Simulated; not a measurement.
# LaF3 (I4/mmm): zero-pressure volume and bulk modulus with RPBE + D4

An exercise on one series of results from a longer session: the logs are not shown, and one member is left open.

A COD entry behind a cell of this session may itself be a prediction, so a difference from it is no test against experiment.

Program: an electronic-structure code. Level of theory: DFT RPBE + D4, scalar-relativistic, plane waves, PAW. These are calculated values, not measurements.

1 further run of the same task is left out (it didn't finish).

## The system as given

It takes space group I4/mmm (No. 139, tetragonal). Conventional cell: a = 3.774 Å, b = 3.774 Å, c = 6.557 Å, α = 90.00°, β = 90.00°, γ = 90.00°. Around La (site symmetry 4/mmm) lie 12 F at 2.50 to 2.67 Å. Around F (site symmetry -4m2) lie 4 La at 2.50 Å and 4 F at 2.50 Å. F (site symmetry 4/mmm) is surrounded by 8 F at 2.50 Å and 4 La at 2.67 Å.

Coordinates:

```cif
data_structure
_symmetry_space_group_name_H-M 'I4/mmm'
_symmetry_Int_Tables_number 139
_cell_length_a 3.7745
_cell_length_b 3.7745
_cell_length_c 6.5570
_cell_angle_alpha 90.000
_cell_angle_beta 90.000
_cell_angle_gamma 90.000
_cell_volume 93.41
loop_
_atom_site_label
_atom_site_type_symbol
_atom_site_symmetry_multiplicity
_atom_site_Wyckoff_symbol
_atom_site_fract_x
_atom_site_fract_y
_atom_site_fract_z
_atom_site_occupancy
La1 La 2 a 0.00000 0.00000 0.00000 1
F1 F 4 d 0.50000 0.00000 0.25000 1
F2 F 2 b 0.50000 0.50000 0.00000 1
```

An earlier run on this cell at PBE gave 11.26 GPa at 11.677 Å³/atom (8×8×8 mesh), gap on the mesh 5.35 eV. The cell is compressed at this level.

Set-up of the first run:

input.yaml

```yaml
crystal:
  lattice:
    - [-1.8872317953, 1.8872317953, 3.2784861413]
    - [1.8872317953, -1.8872317953, 3.2784861413]
    - [1.8872317953, 1.8872317953, -3.2784861413]
  atoms:
    - { symbol: La, position: [0.0, 0.0, 0.0] }
    - { symbol: F, position: [0.25, 0.75, 0.5] }
    - { symbol: F, position: [0.75, 0.25, 0.5] }
    - { symbol: F, position: [0.5, 0.5, 0.0] }
basis:
  ecutwfc: 420
  ecutrho_ratio: 4
kpoints:
  mp_grid: { grid: [8, 8, 8] }
hamiltonian:
  xc: rpbe
  dispersion: d4
scf:
  occupations: { method: gaussian, width: 0.05 }
output:
  forces: true
  stress: true
  eigenvalues: true
relax:
  f_tol: 0.02
  max_steps: 40
  cell: { stress_tol: 0.2, fix: [volume] }
```

Command:

```console
dft run input.yaml --threads 4 --pin off --max-ram 6144MiB --backend cpu --events-out ev --progress --plain --runs-dir out
```

Steps of the session up to this table: At the given cell; Stepping to 12.586 Å³/atom; Stepping to 12.681 Å³/atom; Volume × 0.98 of the new zero; Volume × 1.02 of the new zero; Volume × 0.96 of the new zero; Volume × 1.04 of the new zero.

One table of the session follows, with a row left open; its other results are not shown here.

It belongs to the step «Energy and pressure against volume». 

```
volume (Å³/atom)  energy (meV/atom)  pressure (GPa)
          12.174               8.07            5.27
          12.428               1.98            2.51
          12.681               0.00            0.03
          12.935                  ?               ?
          13.189               6.74           -4.15
```

Estimate the missing values for volume (Å³/atom) = 12.935.

Worked estimate for «energy (meV/atom)». A straight line through the neighbours (12.681, 0.00) and (13.189, 6.74) gives 0.00 + (6.74 − 0.00) × (12.935 − 12.681) / (13.189 − 12.681) = 3.37; a parabola fitted to 3 rows on both sides gives 1.58.

**Answer.** energy (meV/atom): 1.73; pressure (GPa): -2.18. In «energy (meV/atom)» the line misses by +1.64 and the parabola by -0.15.

Time and hardware: 8 of the runs behind this (inputs of 4 atoms) took 2.5 to 6.1 s of wall time each (median 2.8 s), on 4 threads of Arm Neoverse V1. For example: PBE fixed-volume relaxation, 3.1 s. The hosts were shared with other jobs. The program was a development build.
